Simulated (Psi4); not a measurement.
# MoSF4 (molybdenum tetrafluoride sulfide): a chain of runs, part 2 of 3

Psi4 1.11.

## Step 3: A geometry optimisation at PBE0-D4/def2-TZVP (density fitting, core potential) (run 2)

Input file job.py:

```python
import psi4

psi4.set_memory('3300 MB')
psi4.set_num_threads(2)
psi4.set_output_file('run.log', False)

geom = psi4.geometry("""
0 1
F     -1.014123     0.290584    -1.509085
Mo     0.027583    -0.058614    -0.014453
F     -1.462083    -0.929068     0.664825
F      1.044636    -1.243846     0.984661
F      1.464657    -0.012591    -1.186954
S      0.118314     1.758531     1.029524
symmetry c1
""")

psi4.set_options(dict(basis='def2-TZVP', scf_type='df', geom_maxiter=50, max_force_g_convergence=0.0002))

e_tot, wfn = psi4.optimize('pbe0-d4', return_wfn=True)
print(f'pbe0-d4 energy: {e_tot:.10f} Eh')
print(geom.to_string(dtype='xyz', units='Angstrom'))
```

Run with:

```sh
python job.py
```

run.log:

```text
-----------------------------------------

    			 OPTKING 3.0: for geometry optimizations

    			        with contributions from

    			-----------------------------------------

		 -- Optimization Parameters --
	GEOM_MAXITER                   =              50
	ALG_GEOM_MAXITER               =              50
	PRINT                          =               1
	OPT_TYPE                       =             MIN
	STEP_TYPE                      =             RFO
	PROGRAM                        =            PSI4
	STEEPEST_DESCENT_TYPE          =         OVERLAP
	CONJUGATE_GRADIENT_TYPE        =        FLETCHER
	OPT_COORDINATES                =        INTERNAL
	RFO_FOLLOW_ROOT                =           False
	RFO_ROOT                       =               0
	ACCEPT_SYMMETRY_BREAKING       =           False
	DYNAMIC_LVL                    =               0
	DYNAMIC_LVL_MAX                =               0
	IRC_STEP_SIZE                  =             0.2
	IRC_DIRECTION                  =         FORWARD
	IRC_POINTS                     =              20
	IRC_MODE                       =          NORMAL
	IRC_CONVERGENCE                =            -0.7
	INTRAFRAG_STEP_LIMIT           =             0.5
	INTRAFRAG_STEP_LIMIT_MIN       =           0.001
	INTRAFRAG_STEP_LIMIT_MAX       =             1.0
	INTERFRAG_STEP_LIMIT           =             0.5
	INTERFRAG_STEP_LIMIT_MIN       =           0.001
	INTERFRAG_STEP_LIMIT_MAX       =             1.0
	ENSURE_BT_CONVERGENCE          =           False
	SIMPLE_STEP_SCALING            =           False
	CONSECUTIVE_BACKSTEPS          =               0
	RFO_NORMALIZATION_MAX          =             100
	RSRFO_ALPHA_MAX                =     100000000.0
	PRINT_TRAJECTORY_XYZ_FILE      =           False
	WRITE_TRAJECTORY               =           False
	FROZEN_DISTANCE                =
	FROZEN_BEND                    =
gradient() will perform analytic gradient computation.

   => Loading Basis Set <=

    Name: DEF2-TZVP
    Role: ORBITAL
    Keyword: BASIS

    !!!  WARNING: ECP capability is in beta. Please check occupations closely.  !!!

   => PBE0-D4(BJ,EEQ)ATM: Empirical Dispersion <=

        a1 =       0.400856
        a2 =       5.029288
       alp =      16.000000
        s6 =       1.000000
        s8 =       1.200655
        s9 =       1.000000
        ga =       3.000000
        gc =       2.000000
        wf =       6.000000

         ---------------------------------------------------------
                                   SCF
                              RKS Reference
                        2 Threads,   3147 MiB Core
         ---------------------------------------------------------

  ==> Geometry <==

    Molecular point group: c1
    Full point group: C1

    Geometry (in Angstrom), charge = 0, multiplicity = 1:

       Center              X                  Y                   Z               Mass
    ------------   -----------------  -----------------  -----------------  -----------------
         F           -1.048668251703     0.220225515610    -1.565519111459    18.998403162730
         MO          -0.006962251703    -0.128972484390    -0.070887111459    97.905404820000
         F           -1.496628251703    -0.999426484390     0.608390888541    18.998403162730
         F            1.010090748297    -1.314204484390     0.928226888541    18.998403162730
         F            1.430111748297    -0.082949484390    -1.243388111459    18.998403162730
         S            0.083768748297     1.688172515610     0.973089888541    31.972071174400

  Running in c1 symmetry.

  Rotational constants: A =      0.06920  B =      0.06115  C =      0.06110 [cm^-1]
  Rotational constants: A =   2074.42980  B =   1833.18680  C =   1831.71463 [MHz]
  Nuclear repulsion =  388.995258977871288

  Charge       = 0
  Multiplicity = 1
  Electrons    = 66
  Nalpha       = 33
  Nbeta        = 33

  ==> Algorithm <==

  SCF Algorithm Type is DF.
  DIIS enabled.
  MOM disabled.
  Fractional occupation disabled.
  Guess Type is SAD.
  Energy threshold   = 1.00e-08
  Density threshold  = 1.00e-08
  Integral threshold = 1.00e-12

  ==> Primary Basis <==

  Basis Set: DEF2-TZVP
    Blend: DEF2-TZVP
    Number of shells: 71
    Number of basis functions: 201
    Number of Cartesian functions: 232
    Spherical Harmonics?: true
    Max angular momentum: 3

  Core potential: DEF2-TZVP
    Number of shells: 4
    Number of ECP primitives: 14
    Number of ECP core electrons: 28
    Max angular momentum: 3

  ==> DFT Potential <==

   => LibXC <=

    Version 7.1.2

   => Composite Functional: PBE0-D4BJEEQATM <=

    PBE0-d4bjeeqatm Hyb-GGA Exchange-Correlation Functional

    Deriv               =              1
    GGA                 =           TRUE
    Meta                =          FALSE

    Exchange Hybrid     =           TRUE
    MP2 Hybrid          =          FALSE

   => Exchange Functionals <=

    0.7500   Perdew, Burke & Ernzerhof

   => Exact (HF) Exchange <=

    0.2500               HF

   => Correlation Functionals <=

    1.0000   Perdew, Burke & Ernzerhof

   => LibXC Density Thresholds  <==

    XC_HYB_GGA_XC_PBEH:  1.00E-15

   => Molecular Quadrature <=

    Radial Scheme          =       TREUTLER
    Pruning Scheme         =           NONE
    Nuclear Scheme         =       TREUTLER

[... 69 lines left out ...]
	Measures of convergence in internal coordinates in au.
[... 90 lines left out ...]
    Weights Tolerance      =       1.00E-15
[... 60 lines left out ...]
   @DF-RKS iter   0:  -865.71088939981985   -8.65711e+02   8.95719e-04
[... 2 lines left out ...]
   @DF-RKS iter   3:  -865.64420739960326   -1.59598e-02   6.98915e-05 DIIS
[... 2 lines left out ...]
   @DF-RKS iter   6:  -865.64429049689511   -7.36366e-07   1.43960e-06 DIIS
[... 2 lines left out ...]
   @DF-RKS iter   9:  -865.64429053725280   -1.48020e-10   5.54537e-08 DIIS
[... 38 lines left out ...]
	                                 ==> Convergence Check <==
[... 8 lines left out ...]
	  Convergence Criteria              o    2.00e-04 *             o             o             o
[... 111 lines left out ...]
   @DF-RKS iter   0:  -865.62315159007574   -8.65623e+02   3.19087e-04
[... 2 lines left out ...]
   @DF-RKS iter   3:  -865.64484093551869   -2.06967e-03   1.58744e-05 DIIS
[... 2 lines left out ...]
   @DF-RKS iter   6:  -865.64484496566706   -1.45341e-07   4.64619e-07 DIIS
[... 2 lines left out ...]
   @DF-RKS iter   9:  -865.64484496939554   -6.68479e-11   1.71184e-08 DIIS
[... 8 lines left out ...]
    Final Occupation by Irrep:
[... 10 lines left out ...]
    One-Electron Energy =               -2008.0498527136362554
[... 2 lines left out ...]
    Empirical Dispersion Energy =          -0.0052728030968898
[... 16 lines left out ...]
 Dipole X            :         -0.5121413            0.5362900            0.0241487
[... 82 lines left out ...]
    Weights Tolerance      =       1.00E-15
[... 56 lines left out ...]
	   Step    Total Energy     Delta E     Max Force     RMS Force      Max Disp      RMS Disp
[... 111 lines left out ...]
                           Total Energy        Delta E     RMS |[F,P]|
[... 3 lines left out ...]
   @DF-RKS iter   2:  -865.64478595087053    7.45263e-05   6.29432e-05 DIIS
[... 2 lines left out ...]
   @DF-RKS iter   5:  -865.64486659728186   -3.38349e-08   2.16681e-07 DIIS
[... 2 lines left out ...]
   @DF-RKS iter   8:  -865.64486659830163   -4.12683e-11   1.38088e-08 DIIS
[... 8 lines left out ...]
    Final Occupation by Irrep:
[... 10 lines left out ...]
    One-Electron Energy =               -2008.4533730061939423
[... 2 lines left out ...]
    Empirical Dispersion Energy =          -0.0052741328524191
[... 16 lines left out ...]
 Dipole X            :         -0.5041845            0.5289098            0.0247253
[... 45 lines left out ...]
    Weights Tolerance      =       1.00E-15
[... 56 lines left out ...]
	   Step    Total Energy     Delta E     Max Force     RMS Force      Max Disp      RMS Disp
[... 105 lines left out ...]
                           Total Energy        Delta E     RMS |[F,P]|
[... 3 lines left out ...]
   @DF-RKS iter   2:  -865.64485150896962    4.21110e-05   4.79555e-05 DIIS
[... 2 lines left out ...]
   @DF-RKS iter   5:  -865.64489845122785   -6.33275e-08   4.13707e-07 DIIS
[... 2 lines left out ...]
   @DF-RKS iter   8:  -865.64489845533262   -1.78034e-10   1.41933e-08 DIIS
[... 27 lines left out ...]
    Final Occupation by Irrep:
[... 10 lines left out ...]
    One-Electron Energy =               -2008.3985163315310274
[... 2 lines left out ...]
    Empirical Dispersion Energy =          -0.0052727695930658
[... 16 lines left out ...]
 Dipole X            :         -0.4855918            0.5121838            0.0265920
[... 45 lines left out ...]
    Weights Tolerance      =       1.00E-15
[... 56 lines left out ...]
	   Step    Total Energy     Delta E     Max Force     RMS Force      Max Disp      RMS Disp
[... 54 lines left out ...]
	                                 ==> Convergence Check <==
[... 8 lines left out ...]
	  Convergence Criteria              o    2.00e-04 *             o             o             o
[... 79 lines left out ...]
	Measures of convergence in internal coordinates in au.
[... 1 line left out ...]
	Criteria marked as inactive (o), active & met (*), and active & unmet ( ).

	----------------------------------------------------------------------------------------------
	   Step    Total Energy     Delta E     Max Force     RMS Force      Max Disp      RMS Disp
	----------------------------------------------------------------------------------------------
	  Convergence Criteria              o    2.00e-04 *             o             o             o
	----------------------------------------------------------------------------------------------
	     4    -865.64486660   -2.16e-05 o    3.08e-04      1.26e-04 o    1.01e-02 o    4.14e-03 o  ~
	----------------------------------------------------------------------------------------------

 [-0.00013522 -0.00049451  0.00041432]
 [-0.00018403  0.00007905 -0.00007434]
 [ 0.00023296 -0.00001253 -0.00008220]
[... 633 lines of this table left out ...]
	  -0.000348   0.006471   0.018741

	         Geometry (au)                                       Gradient (au)
  -1.9666436069   0.4038503422  -2.9201927192		   0.0001134043  -0.0000455225  -0.0002337396
  -0.0116992364  -0.2295430272  -0.1299667749		  -0.0001352209  -0.0004945064   0.0004143152
  -2.7835130165  -1.8819564064   1.1311947808		  -0.0001840260   0.0000790476  -0.0000743436
   1.8736937982  -2.4632840734   1.7298050953		   0.0002329622  -0.0000125282  -0.0000821958
   2.6739728684  -0.1682571589  -2.3193840486		  -0.0000477173   0.0000260118  -0.0002700935
   0.1561489177   3.1449398023   1.8113813190		  -0.0000054427  -0.0000219796  -0.0000367213

	Current energy:      -865.6448984553
	Energy change for the previous step:
		Actual       :        -0.0000318570
		Projected    :        -0.0000113114

INFO     [psi4.optking.displace:172]

	        --- Internal Coordinate Step in ANG or DEG, aJ/ANG or AJ/DEG ---
	-------------------------------------------------------------------------------
	           Coordinate      Previous         Force          Change          New
	           ----------      --------        ------          ------        ------
	               R(1,2)       1.83376       -0.00074       -0.00030       1.83346
	               R(2,3)       1.83343       -0.00048       -0.00010       1.83332
	               R(2,4)       1.83336       -0.00056       -0.00012       1.83324
[... 41 lines of this table left out ...]
	           O(6,2,4,5)      68.62315       -0.00000       -0.08214      68.54101
	-------------------------------------------------------------------------------

INFO     [psi4.optking.stepAlgorithms:113] 	|target step| :    0.0140928940
INFO     [psi4.optking.stepAlgorithms:114] 	gradient     :   -0.0002871382
INFO     [psi4.optking.stepAlgorithms:115] 	hessian      :    0.0203704695
INFO     [psi4.optking.stepAlgorithms:113] 	|target step| :    0.0140929805
INFO     [psi4.optking.stepAlgorithms:114] 	gradient     :   -0.0002871387
INFO     [psi4.optking.stepAlgorithms:115] 	hessian      :    0.0203705422
INFO     [psi4.optking.stepAlgorithms:206] 	Norm of achieved step-size    0.0140928940
INFO     [psi4.optking.stepAlgorithms:208] 	Norm of achieved step-size (cart):    0.0078211136
INFO     [psi4.optking.opt_helper:165] Molsys:

	                            ===> Fragment 1 <==

	 Z (Atomic Numbers)          Masses                          Geom
	       9.000000            18.998403         -1.96854718  0.40346987 -2.91894790
	      42.000000            97.905405         -0.01122447 -0.22664500 -0.13035272
	       9.000000            18.998403         -2.77997832 -1.88452767  1.12982887
	       9.000000            18.998403          1.87037324 -2.46375873  1.72878869
	       9.000000            18.998403          2.67480532 -0.17038324 -2.31826352
	      16.000000            31.972071          0.15653113  3.14759424  1.81178423

	 - Coordinate -           - BOHR/RAD -       - ANG/DEG -
	 R(1,2)           =         3.464740           1.833461
	 R(2,3)           =         3.464481           1.833325
	 R(2,4)           =         3.464317           1.833238
[... 41 lines of this table left out ...]
	 O(6,2,4,5)       =         1.196266          68.541013

INFO     [psi4.optking.convcheck:76] Performing convergence check.
INFO     [psi4.optking.convcheck:282]
	                                 ==> Convergence Check <==

	Measures of convergence in internal coordinates in au.

	Criteria marked as inactive (o), active & met (*), and active & unmet ( ).

	----------------------------------------------------------------------------------------------
	   Step    Total Energy     Delta E     Max Force     RMS Force      Max Disp      RMS Disp
	----------------------------------------------------------------------------------------------
	  Convergence Criteria              o    2.00e-04 *             o             o             o
	----------------------------------------------------------------------------------------------
	     5    -865.64489846   -3.19e-05 o    1.27e-04 *    5.23e-05 o    5.47e-03 o    2.10e-03 o  ~
	----------------------------------------------------------------------------------------------

INFO     [psi4.optking.convcheck:206]
	                      ===> Final Convergence Report <===

	----------------------------------------------------------------------------
	|   Required Criteria    |  One or More Criteria  |   Alternate Criteria   |
	----------------------------------------------------------------------------
	| [x]     max_force      |                        |                        |
	----------------------------------------------------------------------------

INFO     [psi4.optking.stepAlgorithms:296] 	Convergence check returned True
INFO     [psi4.optking.optimize:332] 	Converged in 5 steps!
INFO     [psi4.optking.optimize:333] 	Final energy is   -865.6448984553367
INFO     [psi4.optking.optimize:334] 	Final structure (Angstroms):
	Fragment 1 (Ang)

	    F  -1.0417103072   0.2135070607  -1.5446407080
	   Mo  -0.0059397328  -0.1199353674  -0.0689796905
	    F  -1.4711011706  -0.9972490950   0.5978796919
	    F   0.9897588946  -1.3037649700   0.9148355744
	    F   1.4154460170  -0.0901629284  -1.2267722210
	    S   0.0828327079   1.6656351403   0.9587549267

INFO     [psi4.optking.optimize:562] 	Optimization Finished

	==> Optimization Summary <==

	Measures of convergence in internal coordinates in au. (Any backward steps not shown.)

	---------------------------------------------------------------------------------------------------------------  ~

	 Step         Total Energy             Delta E       MAX Force       RMS Force        MAX Disp        RMS Disp   ~

	---------------------------------------------------------------------------------------------------------------  ~

	     1    -865.642858983455   -865.642858983455      0.02475282      0.00554317      0.09514681      0.02307506  ~
	     2    -865.644290537301     -0.001431553846      0.01153189      0.00308090      0.02784719      0.00836641  ~
	     3    -865.644844969401     -0.000554432100      0.00073003      0.00026350      0.00445926      0.00199540  ~
	     4    -865.644866598305     -0.000021628904      0.00030841      0.00012604      0.01014437      0.00413609  ~
	     5    -865.644898455337     -0.000031857031      0.00012720      0.00005232      0.00546713      0.00210084  ~
	----------------------------------------------------------------------------------------------------------------

INFO     [psi4.optking.optimize:806] Preparing OptimizationResult

[set-up sections that repeat, and orbital energies of the middle runs, are left out above]
```

On the terminal:

```text
Optimizer: Optimization complete!
pbe0-d4 energy: -865.6448984553 Eh
6
0 1 F4MoS
F                    -1.040702978290     0.213708397636    -1.545299437776
Mo                   -0.006190969284    -0.121468938864    -0.068775455423
F                    -1.472971653918    -0.995888441760     0.598602498820
F                     0.991516057796    -1.303513795059     0.915373435320
F                     1.415005503887    -0.089037854036    -1.227365181331
S                     0.082630448730     1.664230472302     0.958541713832
```

Run time: 50 s. Hardware: 2 threads of Intel Xeon 6975P-C (Granite Rapids), shared host; peak memory 1.2 GiB.

The path in brief:

| step | energy from the first frame kept (eV) | largest force (eV/Å) |
| --- | --- | --- |
| 0 | 0.0000 | 1.2728 |
| 1 | -0.0390 | 0.5941 |
| 2 | -0.0540 | 0.0988 |
| 3 | -0.0546 | 0.0893 |
| 4 | -0.0555 | 0.0339 |

After the run. Bond lengths: F1–Mo2 1.834 Å, Mo2–F3 1.833 Å, Mo2–F4 1.833 Å, Mo2–F5 1.834 Å, Mo2–S6 2.062 Å. Angles: F1–Mo2–F3 85.9°, F1–Mo2–F4 149.0°, F1–Mo2–F5 85.7°, F1–Mo2–S6 105.5°, F3–Mo2–F4 86.1°, F3–Mo2–F5 149.1°, F3–Mo2–S6 105.4°, F4–Mo2–F5 85.9°, F4–Mo2–S6 105.5°, F5–Mo2–S6 105.4°.

## Step 4: The harmonic vibrations at PBE0-D4/def2-TZVP (density fitting, core potential) (run 3)

Input file f4mos.xyz:

```xyz
6
F4MoS
F     -1.006158     0.284067    -1.488865
Mo     0.028354    -0.051110    -0.012341
F     -1.438426    -0.925530     0.655037
F      1.026061    -1.233155     0.971808
F      1.449551    -0.018679    -1.170931
S      0.117176     1.734589     1.014976
```

Input file job.py:

```python
import psi4

psi4.set_memory('3300 MB')
psi4.set_num_threads(2)
psi4.set_output_file('psi4.out', False)

with open('f4mos.xyz') as f:
    atoms = ''.join(f.readlines()[2:])
m = psi4.geometry('0 1\n' + atoms + 'symmetry c1')

psi4.set_options(dict(scf_type='df', rotational_symmetry_number=4))

energy_value = psi4.frequency("pbe0-d4/def2-TZVP")
print('E =', round(energy_value, 9))
for k in ('ZPVE', 'ENTHALPY', 'GIBBS FREE ENERGY'):
    print(f'{k}: {psi4.variable(k):.8f} Eh')
```

Run with:

```sh
python job.py
```

psi4.out (excerpt; [...] marks lines left out):

```text
[...]
  Running in c1 symmetry.
[...]
  Nuclear repulsion =  394.015009935536114
[...]
  Multiplicity = 1
[...]
  Nalpha       = 33
  Nbeta        = 33
[...]
    Number of basis functions: 201
[...]
   @DF-RKS iter   1:  -864.84836401838038   -1.73734e-01   7.13850e-03 ADIIS/DIIS
[...]
   @DF-RKS iter  15:  -865.64485548013727   -2.28511e-11   7.65815e-09 DIIS
[...]
  @DF-RKS Final Energy:  -865.64485548013727
   => Energetics <=
    Nuclear Repulsion Energy =            394.0346486792560654
    One-Electron Energy =               -2008.4386048809935801
    Two-Electron Energy =                 805.5313574708002307
    DFT Exchange-Correlation Energy =     -56.7669837827455552
    Empirical Dispersion Energy =          -0.0052729664545521
    VV10 Nonlocal Energy =                  0.0000000000000000
    Total Energy =                       -865.6448554801372666
[...]
  ==> Harmonic Vibrational Analysis <==
[...]
  Freq [cm^-1]                263.5936i            128.7013            217.9471
[...]
  Freq [cm^-1]                 228.7244            244.4638            267.9595
[...]
  Freq [cm^-1]                 341.5148            580.6069            631.4483
[...]
  Freq [cm^-1]                 690.8339            711.2569            819.5264
[...]
```

Standard output:

```text
Warning: thermodynamics relations excluded imaginary frequencies: ['263.5936i']
Warning: used thermodynamics relations inappropriate for low-frequency modes: ['128.7013' '217.9471' '228.7244' '244.4638' '267.9595' '341.5148'
 '580.6069']
E = -865.644898468
ZPVE: 0.01107869 Eh
ENTHALPY: -865.62637288 Eh
GIBBS FREE ENERGY: -865.66455595 Eh
```

Wall time 5.3 min (2 threads of Intel Xeon 6975P-C (Granite Rapids), shared host); peak memory 1.1 GiB.

Runs 4 to 10 aren't shown in full; the table further down has their settings and results.

(Continued in part 3 of 3.)
